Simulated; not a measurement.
# Re in [Kr] 4d10 4f14 5s2 5p5 5d6 6s2: an all-electron calculation

Wanted: eigenvalues, radial structure and energy terms of neutral rhenium.

Program: a radial shooting solver on a logarithmic mesh, Libxc functionals. Level of theory: scalar-relativistic Kohn-Sham, r2SCAN, spin-polarised, spherical densities, finite nucleus; open shells are filled with parallel spins first. These are calculated values, not measurements, unless marked.

## 1. Starting point

| Item | Value |
| --- | --- |
| element | rhenium (Z = 75) |
| charge | 0 |
| electrons | 75 |
| configuration | [Kr] 4d10 4f14 5s2 5p5 5d6 6s2 |
| nuclear rms radius | 5.3698 fm |

The outer shells:

Re
```
[Kr] core
4d [↑↓][↑↓][↑↓][↑↓][↑↓]
4f [↑↓][↑↓][↑↓][↑↓][↑↓][↑↓][↑↓]
5s [↑↓]
5p [↑↓][↑↓][↑ ]
5d [↑↓][↑ ][↑ ][↑ ][↑ ]
6s [↑↓]
```

In the logs a row gives level, spin channel, occupation and eigenvalue; Etot, Ekin, Encl (electron-nucleus), Eh (Hartree) and Exc are energies, all in hartree; err is the last residual, it the number of iterations.

## 2. The run

The run's settings:

```text
Z 75
configuration [Kr] 4d10 4f14 5s2 5p5 5d6 6s2
relativity scalar-relativistic
functional r2scan,r2scan
spin polarised
nucleus finite rms 5.3698 fm
c 137.035999084
```

The program printed:

```text
1s      1   1.0000       -2636.18392441
2s      1   1.0000        -458.12553402
2p      1   3.0000        -399.75179583
3s      1   1.0000        -106.50555461
3p      1   3.0000         -89.21245616
3d      1   5.0000         -69.56550590
4s      1   1.0000         -22.52126794
4p      1   3.0000         -16.82346955
4d      1   5.0000          -9.63657575
4f      1   7.0000          -1.67542657
5s      1   1.0000          -3.32600453
5p      1   3.0000          -1.89784132
5d      1   5.0000          -0.28801185
6s      1   1.0000          -0.25433205
1s      2   1.0000       -2636.17812941
2s      2   1.0000        -458.11212208
2p      2   3.0000        -399.73854993
3s      2   1.0000        -106.50306890
3p      2   3.0000         -89.20802469
3d      2   5.0000         -69.55568473
4s      2   1.0000         -22.50568431
4p      2   3.0000         -16.80941785
4d      2   5.0000          -9.61949256
4f      2   7.0000          -1.64498009
5s      2   1.0000          -3.18405822
5p      2   2.0000          -1.73341207
5d      2   1.0000          -0.14135370
6s      2   1.0000          -0.20270169
Etot -16689.835398775926
Ekin 18437.719592920064
Encl -41304.050462613755
Eh 6507.404245217537
Exc -330.90877429977127
err 3.680181260036252e-06
it 12
```

## 3. Shells

Sizes of the orbitals, from the radial functions (bohr):

```csv
level,occupation,energy (eV),<r>,outermost maximum (interpolated),90 % within,nodes
1s up,1,-71734,0.01804,0.0112,0.0329,0
1s down,1,-71734,0.01804,0.0112,0.0329,0
2s up,1,-12466.2,0.07620,0.0645,0.118,1
2s down,1,-12465.9,0.07620,0.0645,0.118,1
2p up,3,-10877.8,0.06835,0.0530,0.111,0
2p down,3,-10877.4,0.06835,0.0530,0.111,0
3s up,1,-2898.2,0.1972,0.182,0.289,2
3s down,1,-2898.1,0.1972,0.182,0.289,2
3p up,3,-2427.6,0.1977,0.180,0.296,1
3p down,3,-2427.5,0.1977,0.180,0.296,1
3d up,5,-1893.0,0.1793,0.147,0.278,0
3d down,5,-1892.7,0.1793,0.147,0.278,0
4s up,1,-612.83,0.4406,0.413,0.632,3
4s down,1,-612.41,0.4407,0.413,0.632,3
4p up,3,-457.79,0.4683,0.433,0.680,2
4p down,3,-457.41,0.4683,0.433,0.680,2
4d up,5,-262.22,0.5001,0.443,0.748,1
4d down,5,-261.76,0.4996,0.443,0.747,1
5s up,1,-90.505,1.039,0.939,1.49,4
5s down,1,-86.643,1.029,0.934,1.48,4
5p up,3,-51.643,1.206,1.06,1.76,3
5p down,2,-47.169,1.196,1.05,1.74,3
4f up,7,-45.591,0.5810,0.418,0.956,0
4f down,7,-44.762,0.5753,0.418,0.942,0
5d up,5,-7.837,1.804,1.39,2.83,2
6s up,1,-6.921,2.903,2.47,4.29,5
6s down,1,-5.516,3.207,2.66,4.79,5
5d down,1,-3.846,1.992,1.40,3.28,2
```

Radial density 4πr²ρ:

```csv
r (bohr),4πr²ρ (e/bohr)
0.000904,7.009
0.00144,14.07
0.00229,26.91
0.00361,47.26
0.00574,74.51
0.00906,97.74
0.0144,101.3
0.0227,91.22
0.0361,111.4
0.0575,138.5
0.0907,108.9
0.144,125.8
0.228,84.86
0.362,75.38
0.571,53.25
0.908,19.32
1.44,9.046
2.28,3.029
3.62,0.8198
5.72,0.07830
```

Radial Coulomb (F) and exchange (G) integrals, eV:

```csv
integral,shells,value
F0,"6s, 6s",8.459
F0,"6s, 5d",9.930
G2,"6s, 5d",2.637
F0,"6s, 4f",11.204
G3,"6s, 4f",0.328
F0,"5d, 5d",13.730
F2,"5d, 5d",6.992
F4,"5d, 5d",4.575
F0,"5d, 4f",18.003
F2,"5d, 4f",4.048
```

X-ray form factor f at sin θ/λ (1/Å): 0.05: 73.81, 0.15: 67.05, 0.25: 59.53, 0.4: 49.81, 0.6: 39.66, 1: 26.13, 1.5: 17.70.

## 4. Summary of results

```
                        quantity                     value
                    total energy       -16689.8354 hartree
exchange-correlation share of it                    1.98 %
                            −T/E                    1.1047
          highest occupied level        5d down, -3.846 eV
    most extended occupied level  6s down, <r> = 3.21 bohr
 radius at density 0.001 e/bohr³                 4.65 bohr
    maxima of the radial density                         4
```

6 principal shells are occupied and 4 maxima appear in the radial density; where shells overlap, one shows as a shoulder or not at all. Relativity lifts −T/E to 1.105. This is not the tabulated ground configuration, so its levels and sizes aren't those of the ground state, and no measured value stands beside it.

The run behind this needed 0.26 s (wall time) on one thread (processor not recorded).
